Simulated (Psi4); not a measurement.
# BBr3 (boron tribromide): a chain of runs, part 3 of 3

Psi4 1.11. The steps go on from the part before.

## Step 6: The doublet anion: a structure relaxation at UCAM-B3LYP/def2-SVPD (density fitting) (run 5)

input.in reads:

```
memory 1600 mb

molecule molecule1 {
  -1 2
  Br    -1.545382    -0.943500     0.580593
  B      0.000092     0.000035     0.000046
  Br     1.708824    -0.450202     0.702789
  Br    -0.163463     1.393697    -1.283389
  units angstrom
  symmetry c1
}

set globals {
  basis        def2-SVPD
  reference    uks
  geom_maxiter 50
}

E, wfn = optimize('cam-b3lyp', return_wfn=True)
```

On the command line:

```
$ psi4 -n 1 input.in input.out
```

input.out:

```text
Psi4 1.11 release

gradient() will perform analytic gradient computation.

   => Loading Basis Set <=

    Name: DEF2-SVPD
    Role: ORBITAL
    Keyword: BASIS

         ---------------------------------------------------------
                                   SCF
                              UKS Reference
                        1 Threads,   1525 MiB Core
         ---------------------------------------------------------

  ==> Geometry <==

    Molecular point group: c1
    Full point group: C1

    Geometry (in Angstrom), charge = -1, multiplicity = 2:

       Center              X                  Y                   Z               Mass
    ------------   -----------------  -----------------  -----------------  -----------------
         BR          -1.545379399024    -0.943499962602     0.580593185662    78.918337600000
         B            0.000094600976     0.000035037398     0.000046185662    11.009305360000
         BR           1.708826600976    -0.450201962602     0.702789185662    78.918337600000
         BR          -0.163460399024     1.393697037398    -1.283388814338    78.918337600000

  Running in c1 symmetry.

  Rotational constants: A =      0.03939  B =      0.03937  C =      0.01969 [cm^-1]
  Rotational constants: A =   1180.84092  B =   1180.37255  C =    590.30334 [MHz]
  Nuclear repulsion =  736.537186445266684

  Charge       = -1
  Multiplicity = 2
  Electrons    = 111
  Nalpha       = 56
  Nbeta        = 55

  ==> Algorithm <==

  SCF Algorithm Type is DF.
  DIIS enabled.
  MOM disabled.
  Fractional occupation disabled.
  Guess Type is SAD.
  Energy threshold   = 1.00e-08
  Density threshold  = 1.00e-08
  Integral threshold = 1.00e-12

  ==> Primary Basis <==

  Basis Set: DEF2-SVPD
    Blend: DEF2-SVPD
    Number of shells: 53
    Number of basis functions: 143
    Number of Cartesian functions: 157
    Spherical Harmonics?: true
    Max angular momentum: 2

  ==> DFT Potential <==

   => LibXC <=

    Version 7.1.2

   => Composite Functional: CAM-B3LYP <=

    CAM-B3LYP Hyb-GGA Exchange-Correlation Functional

    Deriv               =              1
    GGA                 =           TRUE
    Meta                =          FALSE

    Exchange Hybrid     =           TRUE
    MP2 Hybrid          =          FALSE

   => Exchange Functionals <=

    0.3500         Becke 88 [omega = 0.3300]
    0.4600   Short-range recipe for B88 functional - erf [omega = 0.3300]

   => Exact (HF) Exchange <=

    0.4600            HF,LR [omega = 0.3300]
    0.1900               HF

   => Correlation Functionals <=

    0.1900   Vosko, Wilk & Nusair (VWN5)
    0.8100   Lee, Yang & Parr

   => LibXC Density Thresholds  <==

    XC_HYB_GGA_XC_CAM_B3LYP:  1.00E-14

   => Molecular Quadrature <=

    Radial Scheme          =       TREUTLER
    Pruning Scheme         =           NONE
    Nuclear Scheme         =       TREUTLER

    Blocking Scheme        =         OCTREE
    BS radius alpha        =              1
    Pruning alpha          =              1
    Radial Points          =             75
    Spherical Points       =            302
    Total Points           =          86868
    Total Blocks           =            765
    Max Points             =            256
    Max Functions          =            123
    Weights Tolerance      =       1.00E-15

   => Loading Basis Set <=

    Name: (DEF2-SVPD AUX)
    Role: JKFIT
    Keyword: DF_BASIS_SCF

  ==> Integral Setup <==

  DFHelper Memory: AOs need 0.375 GiB; user supplied 0.871 GiB.
  SCF_SUBTYPE=INCORE selected. In-core MEM_DF algorithm will be used.
  Using in-core AOs.

  ==> MemDFJK: Density-Fitted J/K Matrices <==

    J tasked:                   Yes
    K tasked:                   Yes
    wK tasked:                  Yes
    Omega:                3.300E-01
    Memory [MiB]:               892
    Algorithm:                 Core
    Schwarz Cutoff:           1E-12
    Mask sparsity (%):       8.7437
    Fitting Condition:        1E-10

   => Auxiliary Basis Set <=

  Basis Set: (DEF2-SVPD AUX)
    Blend: DEF2-UNIVERSAL-JKFIT
    Number of shells: 205
    Number of basis functions: 873
    Number of Cartesian functions: 1202
    Spherical Harmonics?: true
    Max angular momentum: 5

  Cached 100.0% of DFT collocation blocks in 0.246 [GiB].

  Minimum eigenvalue in the overlap matrix is 5.1895357743E-04.
  Reciprocal condition number of the overlap matrix is 7.2698936963E-05.
    Using symmetric orthogonalization.

  ==> Pre-Iterations <==

  SCF Guess: Superposition of Atomic Densities via on-the-fly atomic UHF (no occupation information).

   -------------------------
    Irrep   Nso     Nmo
   -------------------------
     A        143     143
   -------------------------
    Total     143     143
   -------------------------

  ==> Iterations <==

                           Total Energy        Delta E     RMS |[F,P]|

[... 2 lines left out ...]
   @DF-UKS iter   2: -7746.27649680951617   -2.74109e-01   1.38024e-02 DIIS/ADIIS
[... 18 lines left out ...]
   @Spin Contamination Metric:   5.712965216E-03
[... 57 lines left out ...]
    Empirical Dispersion Energy =           0.0000000000000000
[... 234 lines left out ...]
    Weights Tolerance      =       1.00E-15
[... 68 lines left out ...]
   @DF-UKS iter   9: -7746.85719585730476   -3.54703e-11   8.17749e-09 DIIS
[... 28 lines left out ...]
    Two-Electron Energy =                3977.8522102283577624
[... 124 lines left out ...]
	   Step    Total Energy     Delta E     Max Force     RMS Force      Max Disp      RMS Disp
[... 97 lines left out ...]
   @DF-UKS iter   7: -7746.85719805813369   -8.85848e-10   3.66134e-08 DIIS
[... 28 lines left out ...]
    Nuclear Repulsion Energy =            710.1097314411204025
[... 119 lines left out ...]
	                                 ==> Convergence Check <==
[... 114 lines left out ...]
   @DF-UKS iter   5: -7746.86605739236802   -1.63553e-04   2.26873e-05 DIIS
[... 18 lines left out ...]
   @S^2 Expected:                7.500000000E-01
[... 20 lines left out ...]
    VV10 Nonlocal Energy =                  0.0000000000000000
[... 228 lines left out ...]
                           Total Energy        Delta E     RMS |[F,P]|
[... 11 lines left out ...]
   @DF-UKS iter  10: -7746.82469033594862   -3.39362e-07   7.18283e-07 DIIS
[... 18 lines left out ...]
   @S   Expected:                5.000000000E-01
[... 43 lines left out ...]
 Dipole X            :         -0.0271267            0.0061864           -0.0209403
[... 206 lines left out ...]
   @DF-UKS iter   1: -7746.83854256852646    5.02970e-02   2.71196e-04 DIIS/ADIIS
[... 10 lines left out ...]
   @DF-UKS iter  12: -7746.84032682249108   -2.67391e-10   1.91892e-08 DIIS
[... 28 lines left out ...]
    One-Electron Energy =              -12087.6287193138923612
[... 120 lines left out ...]
	Measures of convergence in internal coordinates in au.
[... 119 lines left out ...]
   @DF-UKS iter   6: -7746.85591010916050   -1.27086e-04   1.01750e-05 DIIS
[... 18 lines left out ...]
   @S^2 Observed:                7.540099052E-01
[... 20 lines left out ...]
    Total Energy =                      -7746.8559316497639884
[... 223 lines left out ...]
   @DF-UKS iter   0: -7746.85860032232813   -7.74686e+03   8.00355e-04
[... 10 lines left out ...]
   @DF-UKS iter  11: -7746.85799257285453   -3.63798e-12   5.83711e-09 DIIS
[... 28 lines left out ...]
    Two-Electron Energy =                3945.7353019284992115
[... 124 lines left out ...]
	   Step    Total Energy     Delta E     Max Force     RMS Force      Max Disp      RMS Disp
[... 109 lines left out ...]
   @DF-UKS iter   7: -7746.86827740045828   -1.61882e-07   5.40734e-07 DIIS
[... 18 lines left out ...]
   @S   Observed:                5.000000000E-01
[... 43 lines left out ...]
 Dipole Y            :         -0.2762195            0.0788852           -0.1973343
[... 188 lines left out ...]
   @DF-UKS iter   2: -7746.86866509339143   -1.09863e-04   1.41016e-04 DIIS/ADIIS
[... 18 lines left out ...]
   @Spin Contamination Metric:   3.092478055E-03
[... 20 lines left out ...]
    Empirical Dispersion Energy =           0.0000000000000000
[... 191 lines left out ...]
    Weights Tolerance      =       1.00E-15
[... 42 lines left out ...]
   @DF-UKS iter   9: -7746.86892901439842   -1.30058e-10   1.22856e-08 DIIS
[... 28 lines left out ...]
    One-Electron Energy =              -12227.6914306784565269
[... 120 lines left out ...]
	Measures of convergence in internal coordinates in au.
[... 101 lines left out ...]
   @DF-UKS iter   6: -7746.86893753404365   -1.88129e-08   1.82971e-07 DIIS
[... 25 lines left out ...]
  @DF-UKS Final Energy: -7746.86893753699678
[... 77 lines left out ...]
    Weights Tolerance      =       1.00E-15
[... 147 lines left out ...]
   @DF-UKS iter   4: -7746.86894765187299   -8.63874e-08   1.02178e-06 DIIS
[... 18 lines left out ...]
   @S   Observed:                5.000000000E-01
[... 43 lines left out ...]
 Dipole Y            :         -0.2316923            0.0762199           -0.1554724
[... 188 lines left out ...]
   @DF-UKS iter   2: -7746.86894199670041   -1.31895e-07   3.86720e-06 DIIS
[... 18 lines left out ...]
   @S   Observed:                5.000000000E-01
[... 29 lines left out ...]
    Beta Virtual:

      56A      0.136994    57A      0.160144    58A      0.160145
      59A      0.174912    60A      0.199069    61A      0.202405
      62A      0.202410    63A      0.212403    64A      0.215576
[... 25 lines of this table left out ...]
     140A      3.898828   141A      3.988705   142A      3.988709
     143A      4.004836

    Final Occupation by Irrep:
              A
    DOCC [    55 ]
    SOCC [     1 ]
    NA   [    56 ]
    NB   [    55 ]

  @DF-UKS Final Energy: -7746.86894216697783

   => Energetics <=

    Nuclear Repulsion Energy =            716.4739881375724053
    One-Electron Energy =              -12229.8536065133375814
    Two-Electron Energy =                3984.1869589904895292
    DFT Exchange-Correlation Energy =    -217.6762827817018717
    Empirical Dispersion Energy =           0.0000000000000000
    VV10 Nonlocal Energy =                  0.0000000000000000
    Total Energy =                      -7746.8689421669787407

  UHF NO Occupations:
  HONO-2 :   54  A 1.9998553
  HONO-1 :   55  A 1.9990222
  HONO-0 :   56  A 1.0000000
  LUNO+0 :   57  A 0.0009778
  LUNO+1 :   58  A 0.0001447
  LUNO+2 :   59  A 0.0001363
  LUNO+3 :   60  A 0.0001362

Computation Completed

Properties will be evaluated at   0.000000,   0.000000,   0.000000 [a0]

Properties computed using the SCF density matrix

 Multipole Moments:

 ------------------------------------------------------------------------------------
     Multipole            Electronic (a.u.)      Nuclear  (a.u.)        Total (a.u.)
 ------------------------------------------------------------------------------------

 L = 1.  Multiply by 2.5417464519 to convert [e a0] to [Debye]
 Dipole X            :          0.0435505           -0.0145232            0.0290273
 Dipole Y            :         -0.2313212            0.0766277           -0.1546935
 Dipole Z            :         -0.2572131            0.0852469           -0.1719662
 Magnitude           :                                                    0.2331202

 ------------------------------------------------------------------------------------

	total time  =         10 seconds =       0.17 minutes

         ------------------------------------------------------------
                                   SCF GRAD
         ------------------------------------------------------------

  ==> Geometry <==

    Molecular point group: c1
    Full point group: C1

    Geometry (in Angstrom), charge = -1, multiplicity = 2:

       Center              X                  Y                   Z               Mass
    ------------   -----------------  -----------------  -----------------  -----------------
         BR          -1.573922903806    -0.977168162126     0.577029692596    78.918337600000
         B           -0.065455768366     0.345360380039     0.384207146665    11.009305360000
         BR           1.747523605763    -0.478608487101     0.695187205484    78.918337600000
         BR          -0.164469458657     1.407598012947    -1.325814755406    78.918337600000

  Nuclear repulsion =  716.473988137572405

   => Molecular Quadrature <=

    Radial Scheme          =       TREUTLER
    Pruning Scheme         =           NONE
    Nuclear Scheme         =       TREUTLER

    Blocking Scheme        =         OCTREE
    BS radius alpha        =              1
    Pruning alpha          =              1
    Radial Points          =             75
    Spherical Points       =            302
    Total Points           =          86906
    Total Blocks           =            750
    Max Points             =            256
    Max Functions          =            123
    Weights Tolerance      =       1.00E-15

  -Total Gradient:
     Atom            X                  Y                   Z
    ------   -----------------  -----------------  -----------------
       1        0.000078437788     0.000061922698    -0.000006333551
       2        0.000021411250     0.000018240030    -0.000005376835
       3        0.000008137953     0.000026319086    -0.000010736481
       4        0.000030892742    -0.000000077786     0.000029288733

	total time  =          7 seconds =       0.12 minutes

    			-----------------------------------------

    			 OPTKING 3.0: for geometry optimizations

    			        with contributions from

    			-----------------------------------------

	                            ===> Fragment 1 <==

	 Z (Atomic Numbers)          Masses                          Geom
	      35.000000            78.918338         -2.97428323 -1.84658020  1.09042809
	       5.000000            11.009305         -0.12369348  0.65263653  0.72604628
	      35.000000            78.918338          3.30234101 -0.90443896  1.31371342
	      35.000000            78.918338         -0.31080223  2.65997474 -2.50542678

	 - Coordinate -           - BOHR/RAD -       - ANG/DEG -
	 R(1,2)           =         3.808506           2.015375
	 R(2,3)           =         3.808878           2.015571
	 R(2,4)           =         3.808784           2.015522
[... 5 lines of this table left out ...]
	 O(4,2,1,3)       =        -0.785515         -45.006686

	        --- Internal Coordinate Step in ANG or DEG, aJ/ANG or AJ/DEG ---
	-------------------------------------------------------------------------------
	           Coordinate      Previous         Force          Change          New
	           ----------      --------        ------          ------        ------
	               R(1,2)       2.01537        0.00046        0.00020       2.01557
	               R(2,3)       2.01557        0.00022        0.00011       2.01568
	               R(2,4)       2.01552        0.00031        0.00014       2.01566
[... 5 lines of this table left out ...]
	           O(4,2,1,3)     -45.00669        0.00000        0.00755     -44.99914
	-------------------------------------------------------------------------------

	                                 ==> Convergence Check <==

	Measures of convergence in internal coordinates in au.

	Criteria marked as inactive (o), active & met (*), and active & unmet ( ).

	----------------------------------------------------------------------------------------------
	   Step    Total Energy     Delta E     Max Force     RMS Force      Max Disp      RMS Disp
	----------------------------------------------------------------------------------------------
	  Convergence Criteria     1.00e-06 *    3.00e-04 *             o    1.20e-03 *             o
	----------------------------------------------------------------------------------------------
	    14   -7746.86894217    5.52e-06      5.54e-05 *    2.54e-05 o    3.78e-04 *    1.93e-04 o  ~
	----------------------------------------------------------------------------------------------

Next Geometry in Ang
	Fragment 1 (Ang)

	   Br  -1.5741206034  -0.9772764172   0.5771205260
	    B  -0.0654548762   0.3453129769   0.3841788682
	   Br   1.7476666056  -0.4785808168   0.6952108261
	   Br  -0.1644156511   1.4077260009  -1.3259009309

    Final optimized geometry and variables:
    Molecular point group: c1
    Full point group: C1

    Geometry (in Angstrom), charge = -1, multiplicity = 2:

    BR          -1.573922903806    -0.977168162126     0.577029692596
    B           -0.065455768366     0.345360380039     0.384207146665
    BR           1.747523605763    -0.478608487101     0.695187205484
    BR          -0.164469458657     1.407598012947    -1.325814755406

    Psi4 run time: 0:04:49.82

[set-up sections that repeat, and orbital energies of the middle runs, are left out above]
```

The script printed:

```text
Optimizer: Optimization complete!
```

It took 4.9 min on 1 thread of Intel Xeon Platinum 8375C at 2.90GHz (Ice Lake), shared host; peak memory 1 GiB.

Step by step:

```csv
step,energy from the first frame kept (eV),largest force (eV/Å)
0,0.0000,1.4205
1,-0.1427,0.0028
2,-0.1427,0.0279
3,-0.3857,0.8071
4,0.7418,1.8821
5,0.3163,1.7734
6,-0.1083,1.3213
7,-0.1644,1.2728
8,-0.4442,0.5219
9,-0.4606,0.1553
10,-0.4620,0.0714
11,-0.4622,0.0543
12,-0.4625,0.0186
13,-0.4623,0.0051
```

After the run. Bond lengths: Br1–B2 2.015 Å, B2–Br3 2.016 Å, B2–Br4 2.016 Å. Angles: Br1–B2–Br3 113.0°, Br1–B2–Br4 113.0°, Br3–B2–Br4 113.0°.

## Step 7: Results

This closing draws on all 3 parts.

| quantity | value |
| --- | --- |
| run 1, CAM-B3LYP/def2-SVPD: total energy at the end | -7746.83084 Eh |
| run 1, CAM-B3LYP/def2-SVPD: dipole moment | 0.00 D |
| run 1, CAM-B3LYP/def2-SVPD: HOMO energy | -9.63 eV |
| run 1, CAM-B3LYP/def2-SVPD: LUMO energy | -1.12 eV |
| run 1, CAM-B3LYP/def2-SVPD: HOMO–LUMO gap | 8.51 eV |
| doublet cation, run 2: total energy | -7746.44038 Eh |
| doublet cation, run 2: HOMO energy (highest over α and β) | -15.45 eV |
| doublet cation, run 2: LUMO energy (lowest over α and β) | -11.63 eV |
| doublet cation, run 2: ⟨S²⟩ | 0.756 |
| doublet cation, run 3: total energy at the end | -7746.44118 Eh |
| doublet cation, run 3: HOMO energy (highest over α and β) | -15.49 eV |
| doublet cation, run 3: LUMO energy (lowest over α and β) | -11.59 eV |
| doublet cation, run 3: ⟨S²⟩ | 0.755 |
| doublet anion, run 4: total energy | -7746.85195 Eh |
| doublet anion, run 4: HOMO energy (highest over α and β) | 0.03 eV |
| doublet anion, run 4: LUMO energy (lowest over α and β) | 3.82 eV |
| doublet anion, run 4: ⟨S²⟩ | 0.756 |
| doublet anion, run 5: total energy at the end | -7746.86894 Eh |
| doublet anion, run 5: HOMO energy (highest over α and β) | -1.44 eV |
| doublet anion, run 5: LUMO energy (lowest over α and β) | 3.73 eV |
| doublet anion, run 5: ⟨S²⟩ | 0.753 |
| adiabatic electron affinity (to the doublet anion, no zero-point term) | 1.037 eV |
| adiabatic ionisation energy (to the doublet cation, no zero-point term) | 10.603 eV |

What this shows: The adiabatic electron affinity (to the doublet anion, no zero-point term) is 1.04 eV (24 kcal/mol). The adiabatic ionisation energy (to the doublet cation, no zero-point term) is 10.60 eV (245 kcal/mol). The optimisation (run 1, CAM-B3LYP/def2-SVPD) took 6 steps and changed the energy by -0.001 eV. The optimisation (doublet cation, run 3) took 6 steps and changed the energy by -0.022 eV. The HOMO (doublet anion, run 4) lies at positive energy, 0.03 eV; only total energies tell whether the electron is bound. The optimisation (doublet anion, run 5) took 14 steps and changed the energy by -0.462 eV.
